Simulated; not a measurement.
# NaAg5: what a guessed cell relaxes into, part 2 of 3

The task: take a trial cell of NaAg5 to zero force and stress.

DFT PBE, scalar-relativistic, plane waves, PAW.

## 3. Rough relaxation on the coarse mesh

input.yaml

```yaml
crystal:
  lattice:
    - [4.90772742, 0.0, 0.0]
    - [0.0, 4.90772742, 0.0]
    - [0.0, 0.0, 4.90772742]
  atoms:
    - { symbol: Na, position: [0.0, 0.0, 0.0] }
    - { symbol: Ag, position: [0.73413308, 0.73413308, 0.73413308] }
    - { symbol: Ag, position: [0.26586692, 0.26586692, 0.73413308] }
    - { symbol: Ag, position: [0.26586692, 0.73413308, 0.26586692] }
    - { symbol: Ag, position: [0.73413308, 0.26586692, 0.26586692] }
    - { symbol: Ag, position: [0.5, 0.5, 0.5] }
basis:
  ecutwfc: 420
kpoints:
  mp_grid: { grid: [4, 4, 4] }
hamiltonian:
  xc: pbe
scf:
  occupations: { method: gaussian, width: 0.1 }
  lower_state_search: "off"
output:
  forces: true
  stress: true
  eigenvalues: true
relax:
  adjacent_minimum: "off"
  f_tol: 0.04
  max_steps: 70
  cell: { stress_tol: 0.4 }
```

Started as:

```
$ dft run input.yaml --threads 1 --pin off --max-ram 2560MiB --backend cpu --events-out ev --progress --plain --runs-dir out
```

Standard output:

```text
Warning: RAYON_NUM_THREADS=1 ignored (pool sized by the plan → 1); use --threads N
Engine: dft, x86_64-unknown-linux-gnu
Pseudopotentials: kind: paw
Pseudopotential: Na, paw, valence charge 9, recommended cutoff 420 eV (normal), Na.paw
Pseudopotential: Ag, paw, valence charge 19, recommended cutoff 420 eV (normal), Ag.paw
Functional definition: PBE
  parameter kappa = 0.804
  parameter beta = 0.06672455060314922
  exchange = pbe_x(kappa = kappa, mu = beta*pi^2/3)
  correlation = pbe_c(beta = beta)
Crystal: 6 atoms, lattice volume = 118.206 Å³
Basis set: ecut = 420 eV, 2325 PW (Γ), exchange–correlation on 72×72×72 points (8 copies of the dense FFT grid, shifted against one another)
Bands: 63, of which v1, the nominal top of the filled ones, is band 52 counted from 1 (51 counted from 0)
Symmetry: 24 space group operations
Space group: P-43m (ITA 215), of the structure as read, at distance tolerance 4.9e-5 Å
k-points: 10 of 64 (time reversal used)
Non-local potential: Na, projectors of the file, l = 0: 3, l = 1: 2, l = 2: 1
Non-local potential: Ag, projectors of the file, l = 0: 3, l = 1: 2, l = 2: 2, l = 3: 1
PAW form: soft (Blöchl's): semilocal exchange-correlation on the pseudo side does not see the compensation charge
PAW one-centre angular grid: Na, 110 points (default); XC on 64 Gauss nodes
PAW one-centre angular grid: Ag, 590 points (default); XC on 64 Gauss nodes
Initial density: superposition of atomic densities (neutral atoms: chi_scale 0, normalization atom), corrected by the library's trained network
Initial wavefunctions: pseudopotential atomic-orbital guess
Functional: x = pbe(κ = 0.804, μ = 0.2195149727645171), c = pbe(β = 0.06672455060314922)
SCF iter   1: F=—  HF=-39419.555685 eV  |F-HF|=—  |Δ(HF+E_count)|=         —  Δρ=7.91e-3  dr2=8.26e-2  ethr=1.77e-3  ⟨swp⟩=6.8  Hψ=2453  notcnv=0  defer=7
preconditioner: auto → Resta (q_TF=auto, 2.671 Å⁻¹)  ε∞=5.9  [insulator: Δε(μ)=0.345 eV  Ē_g=12.161 eV  σ=0.100 eV  W_gap=0.59  n_scr=32 (ndim 8)  ℏωp=26.9 eV  f_vac=0.002  D(μ)=2.16/eV (n_scr^D=18)  ε∞_Penn≈5.9]
SCF iter   2: F=—  HF=-39419.533217 eV  |F-HF|=—  |Δ(HF+E_count)|=   2.25e-2  Δρ=3.35e-3  dr2=2.20e-2  ethr=7.94e-5  ⟨swp⟩=3.0  Hψ=1265  notcnv=0  defer=12
SCF iter   3: F=—  HF=-39419.527460 eV  |F-HF|=—  |Δ(HF+E_count)|=   5.76e-3  Δρ=1.51e-3  dr2=5.38e-3  ethr=2.11e-5  ⟨swp⟩=2.0  Hψ=655  notcnv=0  defer=12
SCF iter   4: F=—  HF=-39419.525938 eV  |F-HF|=—  |Δ(HF+E_count)|=   1.52e-3  Δρ=4.12e-4  dr2=2.81e-4  ethr=5.17e-6  ⟨swp⟩=2.0  Hψ=821  notcnv=0  defer=12
SCF iter   5: F=—  HF=-39419.525900 eV  |F-HF|=—  |Δ(HF+E_count)|=   3.76e-5  Δρ=2.53e-4  dr2=5.78e-5  ethr=2.70e-7  ⟨swp⟩=2.0  Hψ=895  notcnv=0  defer=12
SCF iter   6: F=—  HF=-39419.525910 eV  |F-HF|=—  |Δ(HF+E_count)|=   9.74e-6  Δρ=5.95e-5  dr2=4.00e-6  ethr=5.55e-8  ⟨swp⟩=2.0  Hψ=1101  notcnv=0  defer=12
SCF iter   7: F=—  HF=-39419.525911 eV  |F-HF|=—  |Δ(HF+E_count)|=   1.19e-6  Δρ=2.12e-5  dr2=3.73e-7  ethr=3.85e-9  ⟨swp⟩=2.0  Hψ=905  notcnv=0  defer=12
SCF iter   8: F=-39419.525911 eV  HF=-39419.525911 eV  |F-HF|=2.62e-9  |Δ(HF+E_count)|=   2.67e-8  Δρ=5.96e-6  dr2=4.65e-8  ethr=9.62e-11  ⟨swp⟩=9.7  Hψ=2904  notcnv=0
SCF 1 converged in 8 iterations: F = -39419.525911 eV  dr2 = 4.65e-8
relax step   1: F+E_penalty+E_count = -39419.52591132 eV  Δ(F+E_penalty+E_count) = +0.000e0 eV  max|allowed force component| = 8.367e0 eV/Å  Δτ_max = 0.0000 Å  P = +67.448 GPa  Ω = 118.206 Å³  (8 SCF iters, dr2 threshold 1.00e-7 eV, accepted)
Crystal: 6 atoms, lattice volume = 134.150 Å³
Basis set: ecut = 420 eV, 2601 PW (Γ), exchange–correlation on 72×72×72 points (8 copies of the dense FFT grid, shifted against one another)
Initial density: handed on by an earlier stage of this run
Initial wavefunctions: those handed on with the density
iter 1 solved again at ethr=2.41e-4 eV; its pass at ethr=3.10e-3 eV (dr2=2.50e-1 eV) is discarded
SCF iter   1: F=—  HF=-39428.831411 eV  |F-HF|=—  |Δ(HF+E_count)|=         —  Δρ=1.66e-2  dr2=2.52e-1  ethr=2.41e-4  ⟨swp⟩=1.7  Hψ=3249  notcnv=0
preconditioner: auto → Resta (q_TF=auto, 2.615 Å⁻¹)  ε∞=6.0  [insulator: Δε(μ)=0.106 eV  Ē_g=11.288 eV  σ=0.100 eV  W_gap=0.52  n_scr=32 (ndim 8)  ℏωp=25.2 eV  f_vac=0.002  D(μ)=2.17/eV (n_scr^D=6)  ε∞_Penn≈6.0]
SCF iter   2: F=—  HF=-39428.785232 eV  |F-HF|=—  |Δ(HF+E_count)|=   4.62e-2  Δρ=7.82e-3  dr2=5.70e-2  ethr=2.41e-4  ⟨swp⟩=2.0  Hψ=922  notcnv=0
SCF iter   3: F=—  HF=-39428.776964 eV  |F-HF|=—  |Δ(HF+E_count)|=   8.27e-3  Δρ=2.55e-3  dr2=6.33e-3  ethr=5.48e-5  ⟨swp⟩=2.0  Hψ=868  notcnv=0
SCF iter   4: F=—  HF=-39428.776057 eV  |F-HF|=—  |Δ(HF+E_count)|=   9.08e-4  Δρ=5.71e-4  dr2=5.80e-4  ethr=6.08e-6  ⟨swp⟩=2.0  Hψ=1180  notcnv=0
SCF iter   5: F=—  HF=-39428.776077 eV  |F-HF|=—  |Δ(HF+E_count)|=   2.02e-5  Δρ=2.37e-4  dr2=8.01e-5  ethr=5.58e-7  ⟨swp⟩=2.0  Hψ=892  notcnv=0
SCF iter   6: F=—  HF=-39428.776089 eV  |F-HF|=—  |Δ(HF+E_count)|=   1.25e-5  Δρ=1.05e-4  dr2=1.40e-5  ethr=7.70e-8  ⟨swp⟩=2.0  Hψ=1084  notcnv=0
SCF iter   7: F=—  HF=-39428.776088 eV  |F-HF|=—  |Δ(HF+E_count)|=   1.42e-6  Δρ=2.62e-5  dr2=6.51e-7  ethr=1.35e-8  ⟨swp⟩=2.0  Hψ=929  notcnv=0
SCF iter   8: F=-39428.776088 eV  HF=-39428.776088 eV  |F-HF|=1.15e-7  |Δ(HF+E_count)|=   1.60e-7  Δρ=1.11e-5  dr2=1.19e-7  ethr=5.77e-10  ⟨swp⟩=7.0  Hψ=2519  notcnv=0
SCF 2 converged in 8 iterations: F = -39428.776088 eV  dr2 = 1.19e-7
relax step   2: F+E_penalty+E_count = -39428.77608791 eV  Δ(F+E_penalty+E_count) = -9.250e0 eV  max|allowed force component| = 4.926e-1 eV/Å  Δτ_max = 0.1950 Å  P = +23.970 GPa  Ω = 134.150 Å³  energy of the carried Pulay correction = -7.647e-3 eV  (8 SCF iters, dr2 threshold 6.00e-7 eV, accepted)
Crystal: 6 atoms, lattice volume = 153.874 Å³
Basis set: ecut = 420 eV, 2969 PW (Γ), exchange–correlation on 72×72×72 points (8 copies of the dense FFT grid, shifted against one another)
iter 1 solved again at ethr=1.27e-4 eV; its pass at ethr=3.10e-3 eV (dr2=1.32e-1 eV) is discarded
SCF iter   1: F=—  HF=-39430.875690 eV  |F-HF|=—  |Δ(HF+E_count)|=         —  Δρ=6.26e-3  dr2=1.40e-1  ethr=1.27e-4  ⟨swp⟩=1.7  Hψ=2678  notcnv=0
preconditioner: auto → LDOS  [metal: Δε(μ)=0.033 eV  Ē_g=8.613 eV  σ=0.100 eV  W_gap=0.18  n_scr=32 (ndim 8)  ℏωp=22.4 eV  f_vac=0.023  D(μ)=2.52/eV (n_scr^D=18)  β→1.0]
SCF iter   2: F=—  HF=-39430.855041 eV  |F-HF|=—  |Δ(HF+E_count)|=   2.06e-2  Δρ=7.24e-3  dr2=7.32e-2  ethr=1.27e-4  ⟨swp⟩=2.1  Hψ=1022  notcnv=0
SCF iter   3: F=—  HF=-39430.840581 eV  |F-HF|=—  |Δ(HF+E_count)|=   1.45e-2  Δρ=2.18e-3  dr2=8.51e-3  ethr=7.04e-5  ⟨swp⟩=2.0  Hψ=1185  notcnv=0  defer=13
SCF iter   4: F=—  HF=-39430.838631 eV  |F-HF|=—  |Δ(HF+E_count)|=   1.95e-3  Δρ=4.71e-4  dr2=6.70e-4  ethr=8.18e-6  ⟨swp⟩=2.0  Hψ=865  notcnv=0  defer=13
SCF iter   5: F=—  HF=-39430.838565 eV  |F-HF|=—  |Δ(HF+E_count)|=   6.59e-5  Δρ=1.53e-4  dr2=2.93e-5  ethr=6.44e-7  ⟨swp⟩=2.0  Hψ=861  notcnv=0  defer=13
SCF iter   6: F=—  HF=-39430.838440 eV  |F-HF|=—  |Δ(HF+E_count)|=   1.26e-4  Δρ=6.26e-5  dr2=4.89e-6  ethr=2.82e-8  ⟨swp⟩=2.0  Hψ=1107  notcnv=0  defer=13
SCF iter   7: F=-39430.838439 eV  HF=-39430.838439 eV  |F-HF|=9.35e-8  |Δ(HF+E_count)|=   8.32e-7  Δρ=1.19e-5  dr2=1.59e-7  ethr=5.77e-10  ⟨swp⟩=6.7  Hψ=2788  notcnv=0
SCF 3 converged in 7 iterations: F = -39430.838439 eV  dr2 = 1.59e-7
relax step   3: F+E_penalty+E_count = -39430.83843908 eV  Δ(F+E_penalty+E_count) = -2.062e0 eV  max|allowed force component| = 4.524e-1 eV/Å  Δτ_max = 0.0309 Å  P = +12.553 GPa  Ω = 153.874 Å³  energy of the carried Pulay correction = -1.588e-2 eV  (7 SCF iters, dr2 threshold 6.00e-7 eV, accepted)
[... from here on, the SCF cycles and remarks between the steps are left out ...]
relax step   4: F+E_penalty+E_count = -39431.90192712 eV  Δ(F+E_penalty+E_count) = -1.063e0 eV  max|allowed force component| = 1.926e-1 eV/Å  Δτ_max = 0.0142 Å  P = +4.309 GPa  Ω = 175.427 Å³  energy of the carried Pulay correction = -2.363e-2 eV  (7 SCF iters, dr2 threshold 6.00e-7 eV, accepted)
relax step   5: F+E_penalty+E_count = -39432.06248763 eV  Δ(F+E_penalty+E_count) = -1.606e-1 eV  max|allowed force component| = 6.778e-2 eV/Å  Δτ_max = 0.0062 Å  P = -0.273 GPa  Ω = 189.026 Å³  energy of the carried Pulay correction = -2.798e-2 eV  (7 SCF iters, dr2 threshold 6.00e-7 eV, accepted)
relax step   6: F+E_penalty+E_count = -39432.06544177 eV  Δ(F+E_penalty+E_count) = -2.954e-3 eV  max|allowed force component| = 4.704e-2 eV/Å  Δτ_max = 0.0040 Å  P = +0.061 GPa  Ω = 187.891 Å³  energy of the carried Pulay correction = -2.763e-2 eV  (5 SCF iters, dr2 threshold 2.87e-7 eV, accepted)
relax step   7: F+E_penalty+E_count = -39432.06652636 eV  Δ(F+E_penalty+E_count) = -1.085e-3 eV  max|allowed force component| = 6.683e-4 eV/Å  Δτ_max = 0.0058 Å  P = +0.002 GPa  Ω = 187.827 Å³  energy of the carried Pulay correction = -2.761e-2 eV  (5 SCF iters, dr2 threshold 1.38e-7 eV, accepted)
relax step   8: F+E_penalty+E_count = -39432.42844616 eV  Δ(F+E_penalty+E_count) = -3.619e-1 eV  max|allowed force component| = 8.195e-3 eV/Å  Δτ_max = 0.0000 Å  P = +3.678 GPa  Ω = 187.827 Å³  stress off target by 3.68e0 GPa  SCF on the basis re-selected at this cell (its energy is not comparable with the rows above)  (8 SCF iters)
relax step   9: F+E_penalty+E_count = -39432.69664937 eV  Δ(F+E_penalty+E_count) = -2.682e-1 eV  max|allowed force component| = 1.320e-2 eV/Å  Δτ_max = 0.0205 Å  P = +1.837 GPa  Ω = 203.921 Å³  energy of the carried Pulay correction = -3.626e-3 eV  (7 SCF iters, dr2 threshold 6.00e-7 eV, accepted)
relax step  10: F+E_penalty+E_count = -39432.82732169 eV  Δ(F+E_penalty+E_count) = -1.307e-1 eV  max|allowed force component| = 1.727e-2 eV/Å  Δτ_max = 0.0256 Å  P = +0.438 GPa  Ω = 223.292 Å³  energy of the carried Pulay correction = -7.404e-3 eV  (7 SCF iters, dr2 threshold 6.00e-7 eV, accepted)
relax step  11: F+E_penalty+E_count = -39432.83539887 eV  Δ(F+E_penalty+E_count) = -8.077e-3 eV  max|allowed force component| = 2.301e-2 eV/Å  Δτ_max = 0.0259 Å  P = -0.137 GPa  Ω = 235.854 Å³  energy of the carried Pulay correction = -9.575e-3 eV  (6 SCF iters, dr2 threshold 4.80e-7 eV, accepted)
Basis set: ecut = 420 eV, 4625 PW (Γ), exchange–correlation on 90×90×90 points (8 copies of the dense FFT grid, shifted against one another)
iter 1 solved again at ethr=2.59e-7 eV; its pass at ethr=3.10e-3 eV (dr2=2.69e-4 eV) is discarded
SCF iter   1: F=—  HF=-39432.819925 eV  |F-HF|=—  |Δ(HF+E_count)|=         —  Δρ=6.15e-4  dr2=5.96e-5  ethr=2.59e-7  ⟨swp⟩=3.0  Hψ=3829  notcnv=0
preconditioner: auto → LDOS  [insulator: Δε(μ)=0.121 eV  Ē_g=7.007 eV  σ=0.100 eV  W_gap=0.58  n_scr=56 (ndim 8)  ℏωp=18.1 eV  f_vac=0.304  D(μ)=4.65/eV (n_scr^D=26)  ε∞_Penn≈7.7  β→1.0]
SCF iter   2: F=—  HF=-39432.845049 eV  |F-HF|=—  |Δ(HF+E_count)|=   2.51e-2  Δρ=1.42e-4  dr2=5.06e-5  ethr=5.73e-8  ⟨swp⟩=2.9  Hψ=970  notcnv=0
SCF iter   3: F=—  HF=-39432.844984 eV  |F-HF|=—  |Δ(HF+E_count)|=   6.51e-5  Δρ=6.97e-5  dr2=6.17e-6  ethr=4.86e-8  ⟨swp⟩=3.6  Hψ=1186  notcnv=0
SCF iter   4: F=—  HF=-39432.844904 eV  |F-HF|=—  |Δ(HF+E_count)|=   7.95e-5  Δρ=1.82e-5  dr2=9.10e-7  ethr=5.94e-9  ⟨swp⟩=2.0  Hψ=1070  notcnv=0
SCF iter   5: F=—  HF=-39432.844915 eV  |F-HF|=—  |Δ(HF+E_count)|=   1.11e-5  Δρ=1.07e-5  dr2=1.90e-7  ethr=8.75e-10  ⟨swp⟩=2.0  Hψ=953  notcnv=0
SCF iter   6: F=—  HF=-39432.844916 eV  |F-HF|=—  |Δ(HF+E_count)|=   5.02e-7  Δρ=2.19e-6  dr2=1.21e-8  ethr=1.82e-10  ⟨swp⟩=2.0  Hψ=952  notcnv=0
SCF iter   7: F=-39432.844916 eV  HF=-39432.844916 eV  |F-HF|=2.37e-9  |Δ(HF+E_count)|=   2.33e-8  Δρ=1.16e-6  dr2=2.59e-9  ethr=3.69e-12  ⟨swp⟩=5.6  Hψ=2119  notcnv=0
SCF 12 converged in 7 iterations: F = -39432.844916 eV  dr2 = 2.59e-9
relax step  12: F+E_penalty+E_count = -39432.84491575 eV  Δ(F+E_penalty+E_count) = -9.517e-3 eV  max|allowed force component| = 2.269e-2 eV/Å  Δτ_max = 0.0000 Å  P = -0.059 GPa  Ω = 235.854 Å³  stress off target by 5.91e-2 GPa  SCF on the basis re-selected at this cell (its energy is not comparable with the rows above)  (7 SCF iters)
basis re-selected at this cell: Δ(F+E_penalty+E_count) = -9.517e-3 eV, ΔP = +0.078 GPa vs the last step (what re-selecting the basis moved, of the pressure what is left beyond the Pulay correction that the steps carried, after the strain that the cell walked since its last selection, with what the two solves' SCF thresholds leave and, on support functions, any second-order correction that the steps lacked; it is no measure of the basis error at this ecutwfc). The dense FFT grid was sized anew with the basis: this SCF ran on 45×45×45 points, the steps before it on 40×40×40, so part of this shift can come from that change (see relax.cell in the input reference). This SCF's stress stands 5.91e-2 GPa from its target on what of the cell is left free (relax.cell.stress_tol is 4.00e-1 GPa) and its largest allowed force component is 2.27e-2 eV/Å (relax.f_tol is 4.00e-2 eV/Å): within both
SCF converged after 7 iterations
Free energy (F): -39432.844916 eV
Harris-Foulkes:  -39432.844916 eV  (|F-HF|=2.37e-9)
Internal energy: -39432.821689 eV  (E = F + TS)
E sigma→0 (E₀):  -39432.833302 eV
Entropy (-TS):   -0.023227 eV (-3.871 meV/atom)
Fermi energy:    4.059161 eV
--- Per-component energies (eV) ---
  E_band       = -2552.625135
  E_kinetic    = 2760.879663
  E_local      = -20654.284599  (includes V_loc(G=0)·N_el)
  E_nonlocal   = 523.406764
  E_hartree    = 9072.120811
  E_xc         = -953.333204
  E_vxc        = -1210.069273  (∫ρ·V_xc dr)
  E_paw        = -19784.135643  (= ΣΔE_a)
  E_vpaw       = -2116.803545  (= ΣTr[D̂ρ^β])
  E_aug_tail   = 0.001549  (compensation charges beyond the density's cutoff)
  E_ewald      = -10397.477032
  E_smearing   = -0.023227  (= −TS)
  E_closure    = 0.000000  (closes the sum)
  Σ components = -39432.844916   (vs F -39432.844916, Δ=0.00e0)
--- Forces (eV/Å), atoms counted from 1 ---
  atom   1  Na    -0.00000000     0.00000000    -0.00000000
  atom   2  Ag     0.02268947     0.02268947     0.02268947
  atom   3  Ag    -0.02268947    -0.02268947     0.02268947
  atom   4  Ag    -0.02268947     0.02268947    -0.02268947
  atom   5  Ag     0.02268947    -0.02268947    -0.02268947
  atom   6  Ag     0.00000000     0.00000000    -0.00000000
  max |Σ_I F_I| component: 3.01e-17 eV/Å
--- Stress (GPa, compression-positive) ---
       -0.059104       0.000000      -0.000000
        0.000000      -0.059104       0.000000
       -0.000000       0.000000      -0.059104
  P = ⅓ Tr σ = -0.0591 GPa (-0.591 kbar)
--- Band table (eV; the first three rows and the last of 10) ---
  k-point 0: bands = ["-87.2843", "-86.8533", "-86.8533", "-86.8533", "-86.8530", "-50.7947", "-50.7947", "-50.7947", "-50.4606", "-50.4417", "-50.4417", "-50.4417", "-50.3146", "-50.3146", "-50.3144", "-50.3144", "-50.3144", "-50.3140", "-50.3140", "-50.3140", "-48.2348", "-20.1674", "-20.1674", "-20.1674", "-0.5529", "-0.5529", "-0.5529", "-0.2462", "-0.2462", "-0.2305", "0.4481", "0.4481", "0.4481", "0.7839", "0.7839", "0.7839", "0.7959", "0.7959", "0.8430", "0.8430", "0.8430", "0.9882", "0.9882", "0.9882", "1.1047", "1.2391", "1.2391", "1.4253", "1.4253", "1.4253", "4.1478", "4.7258", "4.7258", "4.7258", "6.3556", "6.3556", "8.0720", "8.0720", "8.0720", "9.6384", "9.6384", "9.6384", "10.8098"]
  k-point 1: bands = ["-87.2843", "-86.8533", "-86.8533", "-86.8533", "-86.8530", "-50.7947", "-50.7947", "-50.7947", "-50.4603", "-50.4419", "-50.4417", "-50.4417", "-50.3146", "-50.3145", "-50.3144", "-50.3143", "-50.3143", "-50.3141", "-50.3140", "-50.3140", "-48.2348", "-20.1674", "-20.1674", "-20.1674", "-0.5776", "-0.5558", "-0.5558", "-0.2394", "-0.2366", "-0.1398", "0.4593", "0.4881", "0.4881", "0.7301", "0.7549", "0.7549", "0.7940", "0.8226", "0.8274", "0.8582", "0.8582", "0.9486", "0.9727", "0.9727", "1.2072", "1.2858", "1.3132", "1.3881", "1.4170", "1.4170", "3.1650", "4.7987", "4.7987", "5.1132", "6.6385", "7.3096", "7.6544", "7.7397", "7.7397", "8.6988", "9.4414", "9.4414", "10.9473"]
  k-point 2: bands = ["-87.2843", "-86.8533", "-86.8533", "-86.8533", "-86.8530", "-50.7947", "-50.7947", "-50.7947", "-50.4601", "-50.4422", "-50.4417", "-50.4417", "-50.3145", "-50.3144", "-50.3144", "-50.3143", "-50.3143", "-50.3142", "-50.3141", "-50.3141", "-48.2348", "-20.1674", "-20.1674", "-20.1674", "-0.5954", "-0.5586", "-0.5586", "-0.2327", "-0.2265", "-0.0516", "0.4719", "0.5404", "0.5404", "0.6877", "0.7151", "0.7151", "0.7881", "0.8000", "0.8759", "0.8759", "0.8779", "0.8880", "0.9525", "0.9525", "1.1999", "1.3226", "1.3473", "1.4093", "1.4093", "1.7635", "2.2496", "4.8844", "4.8844", "5.6910", "6.4349", "7.3241", "7.3733", "7.3733", "7.6120", "9.5320", "9.8790", "9.8790", "9.8896"]
  k-point 9: bands = ["-87.2843", "-86.8533", "-86.8533", "-86.8533", "-86.8530", "-50.7947", "-50.7947", "-50.7947", "-50.4606", "-50.4417", "-50.4417", "-50.4417", "-50.3143", "-50.3143", "-50.3143", "-50.3143", "-50.3143", "-50.3143", "-50.3143", "-50.3143", "-48.2348", "-20.1674", "-20.1674", "-20.1674", "-0.5436", "-0.5436", "-0.5436", "-0.2296", "-0.2296", "-0.1527", "0.5064", "0.5064", "0.5064", "0.7513", "0.7513", "0.7513", "0.7836", "0.7836", "0.7836", "0.8564", "0.8564", "0.8564", "0.9717", "0.9717", "1.2654", "1.2654", "1.3979", "1.3979", "1.3979", "2.7670", "3.9213", "3.9213", "3.9213", "4.1448", "5.1703", "5.1703", "5.1703", "10.5676", "10.5676", "10.5676", "11.5085", "11.5085", "11.8148"]
--- Relaxed structure (10 steps of the walk, 10 accepted, 2 SCFs on fresh bases) ---
  F+E_penalty+E_count = -39432.84491575 eV   max|allowed force component| = 2.269e-2 eV/Å   (the final SCF, on the basis selected at the relaxed cell)
  cell:  # Å, volume = 235.8542 Å³
    - [6.178473593649554, -8.82116038069862e-33, -1.5688210408272557e-33]
    - [-5.3966161983350614e-34, 6.178473593649554, 2.8889043096190334e-33]
    - [-1.0582489797997233e-33, 3.402485636184671e-33, 6.178473593649554]
  atoms:
    - { symbol: Na, position: [7.953024866543636e-19, 2.9455647653865775e-20, -7.658468390005006e-19] }
    - { symbol: Ag, position: [0.7437342099728658, 0.7437342099728658, 0.7437342099728658] }
    - { symbol: Ag, position: [0.25626579002713407, 0.25626579002713407, 0.7437342099728658] }
    - { symbol: Ag, position: [0.25626579002713407, 0.7437342099728658, 0.25626579002713407] }
    - { symbol: Ag, position: [0.7437342099728658, 0.25626579002713407, 0.25626579002713407] }
    - { symbol: Ag, position: [0.5, 0.5, 0.5] }
```

It took 58 s on 1 thread of INTEL XEON PLATINUM 8581C at 2.10GHz (Emerald Rapids), shared host; peak memory 0.54 GiB.

Step by step:

```csv
step,E - E(step 1) (eV/cell),largest force component (eV/Å),pressure (GPa),volume (Å³)
1,0.0000,8.3671,67.45,118.21
2,-9.2502,0.4926,23.97,134.15
3,-11.3125,0.4524,12.55,153.87
4,-12.3760,0.1926,4.31,175.43
5,-12.5366,0.0678,-0.27,189.03
6,-12.5395,0.0470,0.06,187.89
7,-12.5406,0.0007,0.00,187.83
8,-12.9025,0.0082,3.68,187.83
9,-13.1707,0.0132,1.84,203.92
10,-13.3014,0.0173,0.44,223.29
11,-13.3095,0.0230,-0.14,235.85
12,-13.3190,0.0227,-0.06,235.85
```

Step 1 is the start. Steps 8, 12 each repeat the geometry before them on a plane-wave basis chosen anew, so the energy can jump there without any move.

|  | before | after | change |
| --- | --- | --- | --- |
| a (Å) | 4.908 | 6.178 | +25.9 % |
| b (Å) | 4.908 | 6.178 | +25.9 % |
| c (Å) | 4.908 | 6.178 | +25.9 % |
| volume (Å³/atom) | 19.70 | 39.31 | +99.5 % |
| shortest distance (Å) | 1.990 | 2.608 | +31.1 % |
| space group (0.01 Å) | P-43m | P-43m | same |

Forces and stress were held to the start's 24 operations: a distortion of lower symmetry was not tested.

[end of part 2 of 3]
